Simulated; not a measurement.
# NiN2: a trial structure relaxed, part 2 of 3

Aim: relax NiN2 from this start, ZrH2 type (I4/mmm, No. 139), and see where it ends.

DFT PBE, scalar-relativistic, plane waves, PAW. Earlier steps stand in the parts before.

## Step 3: Coarse relaxation


Contents of input.yaml:

```yaml
crystal:
  lattice:
    - [-1.6603235062, 1.6603235062, 2.0985168407]
    - [1.6603235062, -1.6603235062, 2.0985168407]
    - [1.6603235062, 1.6603235062, -2.0985168407]
  atoms:
    - { symbol: Ni, position: [0.0, 0.0, 0.0] }
    - { symbol: "N", position: [0.75, 0.25, 0.5] }
    - { symbol: "N", position: [0.25, 0.75, 0.5] }
basis:
  ecutwfc: 420
kpoints:
  mp_grid: { grid: [8, 8, 8] }
hamiltonian:
  xc: pbe
scf:
  occupations: { method: gaussian, width: 0.1 }
  lower_state_search: "off"
output:
  forces: true
  stress: true
  eigenvalues: true
relax:
  adjacent_minimum: "off"
  f_tol: 0.04
  max_steps: 70
  cell: { stress_tol: 0.4 }
```

Run with:

```bash
$ dft run input.yaml --threads 1 --pin off --max-ram 2560MiB --backend cpu --events-out ev --progress --plain --runs-dir out
```

Output:

```text
Warning: RAYON_NUM_THREADS=1 ignored (pool sized by the plan → 1); use --threads N
Engine: dft, aarch64-unknown-linux-gnu
Pseudopotentials: kind: paw
Pseudopotential: Ni, paw, valence charge 18, recommended cutoff 420 eV (normal), Ni.paw
Pseudopotential: N, paw, valence charge 5, recommended cutoff 420 eV (normal), N.paw
Functional definition: PBE
  parameter kappa = 0.804
  parameter beta = 0.06672455060314922
  exchange = pbe_x(kappa = kappa, mu = beta*pi^2/3)
  correlation = pbe_c(beta = beta)
Crystal: 3 atoms, lattice volume = 23.140 Å³
Basis set: ecut = 420 eV, 475 PW (Γ), exchange–correlation on 48×48×48 points (8 copies of the dense FFT grid, shifted against one another)
Bands: 18, of which v1, the nominal top of the filled ones, is band 14 counted from 1 (13 counted from 0)
Symmetry: 16 space group operations
Space group: I4/mmm (ITA 139), of the structure as read, at distance tolerance 2.8e-5 Å
k-points: 59 of 512
Non-local potential: Ni, projectors of the file, l = 0: 3, l = 1: 2, l = 2: 3, l = 3: 1
Non-local potential: N, projectors of the file, l = 0: 2, l = 1: 2, l = 2: 1
PAW form: soft (Blöchl's): semilocal exchange-correlation on the pseudo side does not see the compensation charge
PAW one-centre angular grid: Ni, 590 points (default); XC on 64 Gauss nodes
PAW one-centre angular grid: N, 110 points (default); XC on 64 Gauss nodes
Initial density: superposition of atomic densities (neutral atoms: chi_scale 0, normalization atom), corrected by the library's trained network
Initial wavefunctions: pseudopotential atomic-orbital guess
Functional: x = pbe(κ = 0.804, μ = 0.2195149727645171), c = pbe(β = 0.06672455060314922)
SCF iter   1: F=—  HF=-6603.305734 eV  |F-HF|=—  |Δ(HF+E_count)|=         —  Δρ=1.31e-2  dr2=1.09e-2  ethr=1.77e-3  ⟨swp⟩=4.6  Hψ=4262  notcnv=0
preconditioner: auto → LDOS  [metal: Δε(μ)=0.018 eV  Ē_g=10.300 eV  σ=0.100 eV  W_gap=0.10  n_scr=12 (ndim 8)  ℏωp=34.5 eV  f_vac=0.017  D(μ)=1.30/eV (n_scr^D=14)  β→1.0]
SCF iter   2: F=—  HF=-6603.306150 eV  |F-HF|=—  |Δ(HF+E_count)|=   4.16e-4  Δρ=4.15e-3  dr2=2.66e-3  ethr=3.91e-5  ⟨swp⟩=2.1  Hψ=2255  notcnv=0  defer=4
SCF iter   3: F=—  HF=-6603.305751 eV  |F-HF|=—  |Δ(HF+E_count)|=   3.99e-4  Δρ=1.75e-3  dr2=4.27e-4  ethr=9.49e-6  ⟨swp⟩=2.6  Hψ=1732  notcnv=0  defer=4
SCF iter   4: F=—  HF=-6603.305730 eV  |F-HF|=—  |Δ(HF+E_count)|=   2.15e-5  Δρ=1.09e-3  dr2=1.42e-4  ethr=1.53e-6  ⟨swp⟩=2.6  Hψ=1752  notcnv=0  defer=4
SCF iter   5: F=—  HF=-6603.305713 eV  |F-HF|=—  |Δ(HF+E_count)|=   1.67e-5  Δρ=5.29e-4  dr2=4.37e-5  ethr=5.06e-7  ⟨swp⟩=2.6  Hψ=1808  notcnv=0  defer=4
SCF iter   6: F=—  HF=-6603.305700 eV  |F-HF|=—  |Δ(HF+E_count)|=   1.25e-5  Δρ=1.27e-4  dr2=2.49e-6  ethr=1.56e-7  ⟨swp⟩=1.0  Hψ=1058  notcnv=0  defer=4
SCF iter   7: F=-6603.305700 eV  HF=-6603.305700 eV  |F-HF|=1.35e-8  |Δ(HF+E_count)|=   1.80e-7  Δρ=1.03e-5  dr2=1.59e-8  ethr=3.57e-10  ⟨swp⟩=3.8  Hψ=4202  notcnv=0
SCF 1 converged in 7 iterations: F = -6603.305700 eV  dr2 = 1.59e-8
relax step   1: F+E_penalty+E_count = -6603.30570030 eV  Δ(F+E_penalty+E_count) = +0.000e0 eV  max|allowed force component| = 3.238e-17 eV/Å  Δτ_max = 0.0000 Å  P = +26.623 GPa  Ω = 23.140 Å³  (7 SCF iters, dr2 threshold 1.00e-7 eV, accepted)
Crystal: 3 atoms, lattice volume = 24.113 Å³
Basis set: ecut = 420 eV, 483 PW (Γ), exchange–correlation on 48×48×48 points (8 copies of the dense FFT grid, shifted against one another)
Initial density: handed on by an earlier stage of this run
Initial wavefunctions: those handed on with the density
iter 1 solved again at ethr=1.00e-4 eV; its pass at ethr=3.10e-3 eV (dr2=2.80e-2 eV) is discarded
SCF iter   1: F=—  HF=-6603.423642 eV  |F-HF|=—  |Δ(HF+E_count)|=         —  Δρ=1.28e-2  dr2=2.82e-2  ethr=1.00e-4  ⟨swp⟩=1.0  Hψ=5866  notcnv=0
preconditioner: auto → LDOS  [metal: Δε(μ)=0.037 eV  Ē_g=10.011 eV  σ=0.100 eV  W_gap=0.21  n_scr=12 (ndim 8)  ℏωp=33.8 eV  f_vac=0.029  D(μ)=1.30/eV (n_scr^D=14)  β→1.0]
SCF iter   2: F=—  HF=-6603.420290 eV  |F-HF|=—  |Δ(HF+E_count)|=   3.35e-3  Δρ=2.23e-3  dr2=3.20e-4  ethr=1.00e-4  ⟨swp⟩=2.6  Hψ=1645  notcnv=0
SCF iter   3: F=—  HF=-6603.420509 eV  |F-HF|=—  |Δ(HF+E_count)|=   2.19e-4  Δρ=7.06e-4  dr2=8.21e-5  ethr=1.14e-6  ⟨swp⟩=2.0  Hψ=1666  notcnv=0
SCF iter   4: F=—  HF=-6603.420484 eV  |F-HF|=—  |Δ(HF+E_count)|=   2.42e-5  Δρ=1.19e-4  dr2=2.15e-6  ethr=2.93e-7  ⟨swp⟩=1.1  Hψ=1066  notcnv=0
SCF iter   5: F=—  HF=-6603.420484 eV  |F-HF|=—  |Δ(HF+E_count)|=   5.09e-7  Δρ=8.37e-5  dr2=8.95e-7  ethr=1.07e-9  ⟨swp⟩=6.8  Hψ=5527  notcnv=0
SCF iter   6: F=-6603.420484 eV  HF=-6603.420484 eV  |F-HF|=8.14e-8  |Δ(HF+E_count)|=   8.57e-8  Δρ=2.18e-5  dr2=9.07e-8  ethr=1.07e-9  ⟨swp⟩=3.0  Hψ=4116  notcnv=0
SCF 2 converged in 6 iterations: F = -6603.420484 eV  dr2 = 9.07e-8
relax step   2: F+E_penalty+E_count = -6603.42048371 eV  Δ(F+E_penalty+E_count) = -1.148e-1 eV  max|allowed force component| = 1.578e-30 eV/Å  Δτ_max = 0.0000 Å  P = +12.582 GPa  Ω = 24.113 Å³  energy of the carried Pulay correction = -4.850e-3 eV  (6 SCF iters, dr2 threshold 3.00e-7 eV, accepted)
Crystal: 3 atoms, lattice volume = 25.073 Å³
Basis set: ecut = 420 eV, 519 PW (Γ), exchange–correlation on 48×48×48 points (8 copies of the dense FFT grid, shifted against one another)
iter 1 solved again at ethr=7.12e-5 eV; its pass at ethr=3.10e-3 eV (dr2=1.99e-2 eV) is discarded
SCF iter   1: F=—  HF=-6603.461079 eV  |F-HF|=—  |Δ(HF+E_count)|=         —  Δρ=1.09e-2  dr2=2.06e-2  ethr=7.12e-5  ⟨swp⟩=1.1  Hψ=5797  notcnv=0
preconditioner: auto → LDOS  [metal: Δε(μ)=0.009 eV  Ē_g=9.734 eV  σ=0.100 eV  W_gap=0.05  n_scr=12 (ndim 8)  ℏωp=33.2 eV  f_vac=0.034  D(μ)=1.29/eV (n_scr^D=14)  β→1.0]
SCF iter   2: F=—  HF=-6603.458564 eV  |F-HF|=—  |Δ(HF+E_count)|=   2.52e-3  Δρ=1.70e-3  dr2=2.28e-4  ethr=7.12e-5  ⟨swp⟩=2.1  Hψ=1592  notcnv=0
SCF iter   3: F=—  HF=-6603.458732 eV  |F-HF|=—  |Δ(HF+E_count)|=   1.68e-4  Δρ=6.94e-4  dr2=9.52e-5  ethr=8.16e-7  ⟨swp⟩=2.0  Hψ=1802  notcnv=0
SCF iter   4: F=—  HF=-6603.458726 eV  |F-HF|=—  |Δ(HF+E_count)|=   6.12e-6  Δρ=1.76e-4  dr2=4.15e-6  ethr=3.40e-7  ⟨swp⟩=1.0  Hψ=1062  notcnv=0
SCF iter   5: F=—  HF=-6603.458724 eV  |F-HF|=—  |Δ(HF+E_count)|=   1.45e-6  Δρ=8.62e-5  dr2=9.16e-7  ethr=1.07e-9  ⟨swp⟩=7.0  Hψ=5678  notcnv=0
SCF iter   6: F=-6603.458724 eV  HF=-6603.458724 eV  |F-HF|=3.95e-8  |Δ(HF+E_count)|=   1.30e-7  Δρ=1.58e-5  dr2=5.24e-8  ethr=1.07e-9  ⟨swp⟩=5.0  Hψ=4701  notcnv=0
SCF 3 converged in 6 iterations: F = -6603.458724 eV  dr2 = 5.24e-8
relax step   3: F+E_penalty+E_count = -6603.45872409 eV  Δ(F+E_penalty+E_count) = -3.824e-2 eV  max|allowed force component| = 6.476e-17 eV/Å  Δτ_max = 0.0000 Å  P = +1.209 GPa  Ω = 25.073 Å³  energy of the carried Pulay correction = -9.391e-3 eV  (6 SCF iters, dr2 threshold 3.00e-7 eV, accepted)
Crystal: 3 atoms, lattice volume = 25.197 Å³
iter 1 solved again at ethr=9.54e-7 eV; its pass at ethr=3.10e-3 eV (dr2=2.67e-4 eV) is discarded
SCF iter   1: F=—  HF=-6603.459370 eV  |F-HF|=—  |Δ(HF+E_count)|=         —  Δρ=1.38e-3  dr2=2.17e-4  ethr=9.54e-7  ⟨swp⟩=2.8  Hψ=5812  notcnv=0
preconditioner: auto → LDOS  [metal: Δε(μ)=0.028 eV  Ē_g=9.692 eV  σ=0.100 eV  W_gap=0.16  n_scr=12 (ndim 8)  ℏωp=33.1 eV  f_vac=0.030  D(μ)=1.29/eV (n_scr^D=14)  β→1.0]
SCF iter   2: F=—  HF=-6603.459330 eV  |F-HF|=—  |Δ(HF+E_count)|=   4.01e-5  Δρ=6.91e-4  dr2=7.21e-5  ethr=7.76e-7  ⟨swp⟩=2.1  Hψ=1614  notcnv=0
SCF iter   3: F=—  HF=-6603.459325 eV  |F-HF|=—  |Δ(HF+E_count)|=   5.58e-6  Δρ=5.42e-4  dr2=4.48e-5  ethr=2.57e-7  ⟨swp⟩=2.7  Hψ=1840  notcnv=0
SCF iter   4: F=—  HF=-6603.459320 eV  |F-HF|=—  |Δ(HF+E_count)|=   4.66e-6  Δρ=6.62e-5  dr2=5.83e-7  ethr=1.60e-7  ⟨swp⟩=1.0  Hψ=1063  notcnv=0
SCF iter   5: F=-6603.459320 eV  HF=-6603.459320 eV  |F-HF|=3.06e-7  |Δ(HF+E_count)|=   5.88e-9  Δρ=3.97e-5  dr2=2.64e-7  ethr=1.07e-9  ⟨swp⟩=5.3  Hψ=4717  notcnv=0
SCF 4 converged in 5 iterations: F = -6603.459320 eV  dr2 = 2.64e-7
relax step   4: F+E_penalty+E_count = -6603.45931961 eV  Δ(F+E_penalty+E_count) = -5.955e-4 eV  max|allowed force component| = 1.388e-17 eV/Å  Δτ_max = 0.0000 Å  P = -0.109 GPa  Ω = 25.197 Å³  energy of the carried Pulay correction = -9.925e-3 eV  (5 SCF iters, dr2 threshold 3.00e-7 eV, accepted)
Crystal: 3 atoms, lattice volume = 25.184 Å³
Basis set: ecut = 420 eV, 515 PW (Γ), exchange–correlation on 48×48×48 points (8 copies of the dense FFT grid, shifted against one another)
iter 1 solved again at ethr=1.94e-6 eV; its pass at ethr=3.10e-3 eV (dr2=5.43e-4 eV) is discarded
SCF iter   1: F=—  HF=-6603.460013 eV  |F-HF|=—  |Δ(HF+E_count)|=         —  Δρ=2.03e-3  dr2=5.19e-4  ethr=1.94e-6  ⟨swp⟩=2.2  Hψ=5582  notcnv=0
preconditioner: auto → LDOS  [metal: Δε(μ)=0.012 eV  Ē_g=9.689 eV  σ=0.100 eV  W_gap=0.07  n_scr=12 (ndim 8)  ℏωp=33.1 eV  f_vac=0.028  D(μ)=1.28/eV (n_scr^D=14)  β→1.0]
SCF iter   2: F=—  HF=-6603.459967 eV  |F-HF|=—  |Δ(HF+E_count)|=   4.58e-5  Δρ=1.30e-3  dr2=2.49e-4  ethr=1.85e-6  ⟨swp⟩=2.0  Hψ=1586  notcnv=0
SCF iter   3: F=—  HF=-6603.459931 eV  |F-HF|=—  |Δ(HF+E_count)|=   3.60e-5  Δρ=5.51e-4  dr2=4.87e-5  ethr=8.90e-7  ⟨swp⟩=2.6  Hψ=1715  notcnv=0
SCF iter   4: F=—  HF=-6603.459927 eV  |F-HF|=—  |Δ(HF+E_count)|=   4.54e-6  Δρ=1.67e-4  dr2=4.56e-6  ethr=1.74e-7  ⟨swp⟩=1.0  Hψ=1074  notcnv=0
SCF iter   5: F=—  HF=-6603.459926 eV  |F-HF|=—  |Δ(HF+E_count)|=   4.07e-7  Δρ=4.90e-5  dr2=4.05e-7  ethr=1.63e-8  ⟨swp⟩=1.2  Hψ=1075  notcnv=0
SCF iter   6: F=-6603.459926 eV  HF=-6603.459926 eV  |F-HF|=7.77e-10  |Δ(HF+E_count)|=   3.76e-8  Δρ=3.37e-6  dr2=7.96e-10  ethr=1.07e-9  ⟨swp⟩=5.1  Hψ=4630  notcnv=0
SCF 5 converged in 6 iterations: F = -6603.459926 eV  dr2 = 7.96e-10
relax step   5: F+E_penalty+E_count = -6603.45992642 eV  Δ(F+E_penalty+E_count) = -6.068e-4 eV  max|allowed force component| = 6.476e-17 eV/Å  Δτ_max = 0.0000 Å  P = +0.024 GPa  Ω = 25.184 Å³  energy of the carried Pulay correction = -9.782e-3 eV  (6 SCF iters, dr2 threshold 3.00e-7 eV, accepted)
Initial wavefunctions: pseudopotential atomic-orbital guess (no wavefunctions were taken with the density)
iter 1 solved again at ethr=1.85e-7 eV; its pass at ethr=3.10e-3 eV (dr2=5.17e-5 eV) is discarded
SCF iter   1: F=—  HF=-6603.471589 eV  |F-HF|=—  |Δ(HF+E_count)|=         —  Δρ=1.45e-3  dr2=4.51e-5  ethr=1.85e-7  ⟨swp⟩=3.0  Hψ=7304  notcnv=0
preconditioner: auto → LDOS  [metal: Δε(μ)=0.012 eV  Ē_g=9.691 eV  σ=0.100 eV  W_gap=0.07  n_scr=12 (ndim 8)  ℏωp=33.1 eV  f_vac=0.028  D(μ)=1.28/eV (n_scr^D=14)  β→1.0]
SCF iter   2: F=—  HF=-6603.475474 eV  |F-HF|=—  |Δ(HF+E_count)|=   3.89e-3  Δρ=2.17e-4  dr2=7.61e-6  ethr=1.61e-7  ⟨swp⟩=2.0  Hψ=1648  notcnv=0
SCF iter   3: F=—  HF=-6603.475470 eV  |F-HF|=—  |Δ(HF+E_count)|=   4.46e-6  Δρ=1.72e-4  dr2=4.14e-6  ethr=2.72e-8  ⟨swp⟩=2.0  Hψ=1652  notcnv=0
SCF iter   4: F=—  HF=-6603.475469 eV  |F-HF|=—  |Δ(HF+E_count)|=   6.59e-7  Δρ=6.46e-5  dr2=5.50e-7  ethr=1.48e-8  ⟨swp⟩=2.5  Hψ=1658  notcnv=0
SCF iter   5: F=—  HF=-6603.475465 eV  |F-HF|=—  |Δ(HF+E_count)|=   3.88e-6  Δρ=2.82e-5  dr2=1.18e-7  ethr=1.96e-9  ⟨swp⟩=1.0  Hψ=1062  notcnv=0
SCF iter   6: F=-6603.475465 eV  HF=-6603.475465 eV  |F-HF|=1.17e-9  |Δ(HF+E_count)|=   1.20e-7  Δρ=2.29e-6  dr2=7.27e-10  ethr=6.86e-12  ⟨swp⟩=4.0  Hψ=4810  notcnv=0
SCF 6 converged in 6 iterations: F = -6603.475465 eV  dr2 = 7.27e-10
relax step   6: F+E_penalty+E_count = -6603.47546547 eV  Δ(F+E_penalty+E_count) = -1.554e-2 eV  max|allowed force component| = 2.776e-17 eV/Å  Δτ_max = 0.0000 Å  P = +0.855 GPa  Ω = 25.184 Å³  stress off target by 1.45e0 GPa  SCF on the basis re-selected at this cell (its energy is not comparable with the rows above)  (6 SCF iters)
basis re-selected at this cell: Δ(F+E_penalty+E_count) = -1.554e-2 eV, ΔP = +0.831 GPa vs the last step (what re-selecting the basis moved, of the pressure what is left beyond the Pulay correction that the steps carried, after the strain that the cell walked since its last selection, with what the two solves' SCF thresholds leave and, on support functions, any second-order correction that the steps lacked; it is no measure of the basis error at this ecutwfc). This SCF's stress stands 1.45e0 GPa from its target on what of the cell is left free (relax.cell.stress_tol is 4.00e-1 GPa) and its largest allowed force component is 2.78e-17 eV/Å (relax.f_tol is 4.00e-2 eV/Å): not within both, so this SCF does not close the relaxation
Crystal: 3 atoms, lattice volume = 25.265 Å³
iter 1 solved again at ethr=1.25e-6 eV; its pass at ethr=3.10e-3 eV (dr2=3.51e-4 eV) is discarded
SCF iter   1: F=—  HF=-6603.476003 eV  |F-HF|=—  |Δ(HF+E_count)|=         —  Δρ=1.88e-3  dr2=3.22e-4  ethr=1.25e-6  ⟨swp⟩=2.5  Hψ=5623  notcnv=0
preconditioner: auto → LDOS  [metal: Δε(μ)=0.017 eV  Ē_g=9.666 eV  σ=0.100 eV  W_gap=0.09  n_scr=12 (ndim 8)  ℏωp=33.0 eV  f_vac=0.030  D(μ)=1.25/eV (n_scr^D=14)  β→1.0]
SCF iter   2: F=—  HF=-6603.475947 eV  |F-HF|=—  |Δ(HF+E_count)|=   5.58e-5  Δρ=9.74e-4  dr2=1.33e-4  ethr=1.15e-6  ⟨swp⟩=2.0  Hψ=1645  notcnv=0
SCF iter   3: F=—  HF=-6603.475917 eV  |F-HF|=—  |Δ(HF+E_count)|=   3.05e-5  Δρ=5.26e-4  dr2=4.41e-5  ethr=4.75e-7  ⟨swp⟩=2.6  Hψ=1756  notcnv=0
SCF iter   4: F=—  HF=-6603.475913 eV  |F-HF|=—  |Δ(HF+E_count)|=   4.27e-6  Δρ=1.03e-4  dr2=1.65e-6  ethr=1.58e-7  ⟨swp⟩=1.0  Hψ=1062  notcnv=0
SCF iter   5: F=-6603.475912 eV  HF=-6603.475912 eV  |F-HF|=1.13e-7  |Δ(HF+E_count)|=   1.28e-7  Δρ=2.56e-5  dr2=1.07e-7  ethr=1.07e-9  ⟨swp⟩=5.0  Hψ=4652  notcnv=0
SCF 7 converged in 5 iterations: F = -6603.475912 eV  dr2 = 1.07e-7
relax step   7: F+E_penalty+E_count = -6603.47591226 eV  Δ(F+E_penalty+E_count) = -4.468e-4 eV  max|allowed force component| = 1.388e-17 eV/Å  Δτ_max = 0.0000 Å  P = +0.050 GPa  Ω = 25.265 Å³  energy of the carried Pulay correction = -3.313e-4 eV  (5 SCF iters, dr2 threshold 3.00e-7 eV, accepted)
iter 1 solved again at ethr=1.30e-8 eV; its pass at ethr=3.10e-3 eV (dr2=3.64e-6 eV) is discarded
SCF iter   1: F=—  HF=-6603.476098 eV  |F-HF|=—  |Δ(HF+E_count)|=         —  Δρ=2.34e-4  dr2=4.52e-7  ethr=1.30e-8  ⟨swp⟩=3.4  Hψ=7695  notcnv=0
preconditioner: auto → LDOS  [metal: Δε(μ)=0.017 eV  Ē_g=9.666 eV  σ=0.100 eV  W_gap=0.10  n_scr=12 (ndim 8)  ℏωp=33.0 eV  f_vac=0.029  D(μ)=1.25/eV (n_scr^D=14)  β→1.0]
SCF iter   2: F=—  HF=-6603.476189 eV  |F-HF|=—  |Δ(HF+E_count)|=   9.08e-5  Δρ=5.79e-5  dr2=5.64e-7  ethr=1.61e-9  ⟨swp⟩=2.0  Hψ=1620  notcnv=0
SCF iter   3: F=—  HF=-6603.476189 eV  |F-HF|=—  |Δ(HF+E_count)|=   3.39e-8  Δρ=3.18e-5  dr2=1.57e-7  ethr=1.61e-9  ⟨swp⟩=2.3  Hψ=1480  notcnv=0
SCF iter   4: F=—  HF=-6603.476189 eV  |F-HF|=—  |Δ(HF+E_count)|=   1.52e-8  Δρ=9.55e-6  dr2=1.51e-8  ethr=5.62e-10  ⟨swp⟩=1.0  Hψ=1062  notcnv=0
SCF iter   5: F=-6603.476189 eV  HF=-6603.476189 eV  |F-HF|=1.56e-9  |Δ(HF+E_count)|=   1.08e-9  Δρ=2.98e-6  dr2=1.50e-9  ethr=6.86e-12  ⟨swp⟩=3.1  Hψ=4010  notcnv=0
SCF 8 converged in 5 iterations: F = -6603.476189 eV  dr2 = 1.50e-9
relax step   8: F+E_penalty+E_count = -6603.47618892 eV  Δ(F+E_penalty+E_count) = -2.767e-4 eV  max|allowed force component| = 2.313e-17 eV/Å  Δτ_max = 0.0000 Å  P = +0.066 GPa  Ω = 25.265 Å³  stress off target by 2.74e-1 GPa  SCF on the basis re-selected at this cell (its energy is not comparable with the rows above)  (5 SCF iters)
basis re-selected at this cell: Δ(F+E_penalty+E_count) = -2.767e-4 eV, ΔP = +0.015 GPa vs the last step (what re-selecting the basis moved, of the pressure what is left beyond the Pulay correction that the steps carried, after the strain that the cell walked since its last selection, with what the two solves' SCF thresholds leave and, on support functions, any second-order correction that the steps lacked; it is no measure of the basis error at this ecutwfc). This SCF's stress stands 2.74e-1 GPa from its target on what of the cell is left free (relax.cell.stress_tol is 4.00e-1 GPa) and its largest allowed force component is 2.31e-17 eV/Å (relax.f_tol is 4.00e-2 eV/Å): within both
SCF converged after 5 iterations
Free energy (F): -6603.476189 eV
Harris-Foulkes:  -6603.476189 eV  (|F-HF|=1.56e-9)
Internal energy: -6603.469951 eV  (E = F + TS)
E sigma→0 (E₀):  -6603.473070 eV
Entropy (-TS):   -0.006238 eV (-2.079 meV/atom)
Fermi energy:    12.910637 eV
--- Per-component energies (eV) ---
  E_band       = -352.574301
  E_kinetic    = 528.027612
  E_local      = -4391.344114  (includes V_loc(G=0)·N_el)
  E_nonlocal   = 721.843681
  E_hartree    = 1797.223507
  E_xc         = -202.846919
  E_vxc        = -259.348046  (∫ρ·V_xc dr)
  E_paw        = -1873.991813  (= ΣΔE_a)
  E_vpaw       = -546.204306  (= ΣTr[D̂ρ^β])
  E_aug_tail   = 0.000829  (compensation charges beyond the density's cutoff)
  E_ewald      = -3182.382734
  E_smearing   = -0.006238  (= −TS)
  E_closure    = -0.000000  (closes the sum)
  Σ components = -6603.476189   (vs F -6603.476189, Δ=0.00e0)
--- Forces (eV/Å), atoms counted from 1 ---
  atom   1  Ni    -0.00000000     0.00000000     0.00000000
  atom   2  N     -0.00000000     0.00000000     0.00000000
  atom   3  N      0.00000000     0.00000000     0.00000000
  max |Σ_I F_I| component: 5.55e-17 eV/Å
--- Stress (GPa, compression-positive) ---
       -0.038392       0.000000       0.000000
        0.000000      -0.038392       0.000000
       -0.000000       0.000000       0.273573
  P = ⅓ Tr σ = 0.0656 GPa (0.656 kbar)
--- Band table (eV; the first three rows and the last of 59) ---
  k-point 0: bands = ["-91.6307", "-52.0199", "-52.0199", "-51.9384", "-5.2663", "2.4542", "6.2612", "6.6386", "6.6386", "10.0977", "10.3091", "12.7850", "12.7850", "13.8817", "14.2602", "14.4762", "14.4762", "22.8892"]
  k-point 1: bands = ["-91.6306", "-52.0212", "-52.0203", "-51.9390", "-4.9784", "1.8112", "6.3243", "6.7405", "7.6071", "9.5974", "10.3050", "12.0681", "12.2270", "13.3383", "14.0605", "14.4958", "14.9151", "23.3044"]
  k-point 2: bands = ["-91.6304", "-52.0244", "-52.0211", "-51.9404", "-4.1742", "0.7849", "6.5392", "7.0587", "7.7376", "9.4768", "10.3885", "10.9699", "11.2574", "11.8718", "14.5534", "14.5778", "15.4054", "22.4529"]
  k-point 58: bands = ["-91.6298", "-52.0243", "-52.0243", "-51.9477", "-1.6509", "-1.0171", "4.4593", "7.3592", "7.3592", "9.4079", "9.4079", "10.4717", "10.9576", "11.8282", "15.5736", "15.5736", "15.5821", "20.9225"]
--- Relaxed structure (6 steps of the walk, 6 accepted, 2 SCFs on fresh bases) ---
  F+E_penalty+E_count = -6603.47618892 eV   max|allowed force component| = 2.313e-17 eV/Å   (the final SCF, on the basis selected at the relaxed cell)
  cell:  # Å, volume = 25.2652 Å³
    - [-1.6845252111204534, 1.6845252111204534, 2.225910687393763]
    - [1.6845252111204534, -1.6845252111204534, 2.225910687393763]
    - [1.6845252111204534, 1.6845252111204534, -2.225910687393763]
  atoms:
    - { symbol: Ni, position: [-1.5103811229497446e-35, 1.401633682097363e-34, 1.2505955698023886e-34] }
    - { symbol: N, position: [0.75, 0.25000000000000006, 0.5] }
    - { symbol: N, position: [0.25000000000000006, 0.75, 0.5] }
```

Run time: 17 s. Hardware: 1 thread of Arm Neoverse V1, shared host; peak memory 0.31 GiB.

The steps of the relaxation:

```csv
step,energy from step 1 (eV/cell),largest force component (eV/Å),pressure (GPa),volume (Å³)
1,0.0000,0.0000,26.62,23.14
2,-0.1148,0.0000,12.58,24.11
3,-0.1530,0.0000,1.21,25.07
4,-0.1536,0.0000,-0.11,25.20
5,-0.1542,0.0000,0.02,25.18
6,-0.1698,0.0000,0.86,25.18
7,-0.1702,0.0000,0.05,25.27
8,-0.1705,0.0000,0.07,25.27
```

Step 1 is the start. Steps 6, 8 each repeat the geometry before them on a plane-wave basis chosen anew, so the energy can jump there without any move.

Lengths and angles in the start's conventional setting:

|  | before | after | change |
| --- | --- | --- | --- |
| a (Å) | 3.321 | 3.369 | +1.5 % |
| b (Å) | 3.321 | 3.369 | +1.5 % |
| c (Å) | 4.197 | 4.452 | +6.1 % |
| volume (Å³/atom) | 7.71 | 8.42 | +9.2 % |
| shortest distance (Å) | 1.964 | 2.019 | +2.8 % |
| space group (0.01 Å) | I4/mmm | I4/mmm | same |

The run keeps the 16 symmetry operations of the start, so it could not have lowered the symmetry.

(Continued in part 3 of 3.)
